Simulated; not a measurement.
This script for a single point in a Gaussian basis of H4MoN2S2, SMILES [NH2][Mo]([NH2])(=[S])=[S] with the DFT code, driven from Python holds a mistake.

Contents of `h4mon2s2.xyz`:
```text
9

N    -1.17470    1.33080   -0.29150
Mo    0.31080   -0.08500   -0.42670
N     0.34750   -1.19140    1.36770
S     0.00620   -1.33990   -1.99880
S     2.12210    0.84370   -0.73990
H    -2.11970    0.87060   -0.17900
H    -1.24600    1.83960   -1.23490
H     0.63880   -0.49550    2.13600
H     1.20370   -1.81920    1.34980
```

`h4mon2s2.py`:
```python
"""Electronic structure of the H4MoN2S2 molecule."""

import dft as az
import numpy as np

BASIS = "def2-SVP"
XC = "revpbe0"
MESH = (2, 2, 2)

h4mon2s2 = az.Crystal.molecule_from_extxyz("h4mon2s2.xyz")

calculation = (
    h4mon2s2.calculation()
    .basis(gaussian=BASIS)
    .functional(XC)
    .kpoints(*MESH)
    .forces()
)
print(calculation.to_yaml())
summary = calculation.session().plan(threads=1).execute().report

print(f"E = {summary['free_energy_ev']:.6f} eV = {summary['free_energy_ev'] / 27.211386246:.7f} Ha")
print("converged:", summary["converged"], " doubts:", summary["published_state_doubts"] or "none")

symbols = [site.symbol for site in h4mon2s2.cartesian_sites]
forces = np.array(summary["forces_ev_ang"])
print("largest force", round(float(np.linalg.norm(forces, axis=1).max()), 4), "eV/A, rms", round(float(np.sqrt((forces ** 2).mean())), 4))

charges = summary["charge_distribution"]
dipole = np.array(charges["dipole_moment_e_ang"]) * 4.803205
print("dipole (D): {:.3f} {:.3f} {:.3f}, length {:.3f}".format(*dipole, np.linalg.norm(dipole)))
print("atom  Mulliken   Lowdin")
for symbol, m, l in zip(symbols, charges["mulliken_charges_e"], charges["lowdin_charges_e"]):
    print(f"{symbol:4s} {m:9.3f} {l:8.3f}")
```

```console
$ python h4mon2s2.py
crystal:
  periodic: [false, false, false]
  atoms:
    - { symbol: "N", position_ang: [-1.1747, 1.3308, -0.2915] }
    - { symbol: Mo, position_ang: [0.3108, -0.085, -0.4267] }
    - { symbol: "N", position_ang: [0.3475, -1.1914, 1.3677] }
    - { symbol: S, position_ang: [0.0062, -1.3399, -1.9988] }
    - { symbol: S, position_ang: [2.1221, 0.8437, -0.7399] }
    - { symbol: H, position_ang: [-2.1197, 0.8706, -0.179] }
    - { symbol: H, position_ang: [-1.246, 1.8396, -1.2349] }
    - { symbol: H, position_ang: [0.6388, -0.4955, 2.136] }
    - { symbol: H, position_ang: [1.2037, -1.8192, 1.3498] }
basis:
  gaussian:
    orbitals: def2-SVP
kpoints:
  mp_grid:
    grid: [2, 2, 2]
hamiltonian:
  xc: revpbe0
output:
  forces: true

Traceback (most recent call last):
  File "h4mon2s2.py", line 20, in <module>
    summary = calculation.session().plan(threads=1).execute().report
              ~~~~~~~~~~~~~~~~~~~^^
  ...
dft.RefusalError: invalid value for `basis.gaussian`: such a run doesn't read kpoints; remove what it names
```
(Library frames cut from the traceback.)

Why does it end like this?

The fault: a molecule in a Gaussian basis takes no k-points. The change:

```diff
--- before
+++ after
@@ -7,3 +7,2 @@
 XC = "revpbe0"
-MESH = (2, 2, 2)
 
@@ -15,3 +14,2 @@
     .functional(XC)
-    .kpoints(*MESH)
     .forces()
```

With that change:

`python h4mon2s2.py` gives:
```text
crystal:
  periodic: [false, false, false]
  atoms:
    - { symbol: "N", position_ang: [-1.1747, 1.3308, -0.2915] }
    - { symbol: Mo, position_ang: [0.3108, -0.085, -0.4267] }
    - { symbol: "N", position_ang: [0.3475, -1.1914, 1.3677] }
    - { symbol: S, position_ang: [0.0062, -1.3399, -1.9988] }
    - { symbol: S, position_ang: [2.1221, 0.8437, -0.7399] }
    - { symbol: H, position_ang: [-2.1197, 0.8706, -0.179] }
    - { symbol: H, position_ang: [-1.246, 1.8396, -1.2349] }
    - { symbol: H, position_ang: [0.6388, -0.4955, 2.136] }
    - { symbol: H, position_ang: [1.2037, -1.8192, 1.3498] }
basis:
  gaussian:
    orbitals: def2-SVP
hamiltonian:
  xc: revpbe0
output:
  forces: true

E = -26560.369974 eV = -976.0755933 Ha
converged: True  doubts: none
largest force 4.9876 eV/A, rms 1.4382
dipole (D): -0.827 0.313 0.724, length 1.143
atom  Mulliken   Lowdin
N       -0.431    0.081
Mo       0.325   -1.264
N       -0.420    0.068
S       -0.075    0.457
S       -0.085    0.439
H        0.170    0.048
H        0.181    0.065
H        0.165    0.055
H        0.170    0.050
```

Caveats:
- Total energies depend on the basis set; only differences at equal settings carry meaning.
- The geometry is a force-field or estimated start, not a minimum of this method, and the basis set is short of its limit.
- def2 sets replace the cores of elements past krypton by effective core potentials.
- The Löwdin charges here are taken after orthogonalising the functions within each atom; they differ from plain Löwdin charges, and their signs can be unphysical.
- Timing: 4.3 s on 1 thread of Intel(R) Xeon(R) 6975P-C (Granite Rapids), on a shared host, peak memory 0.34 GiB.

(Lines on the test bed's own set-up are left out of the output.)
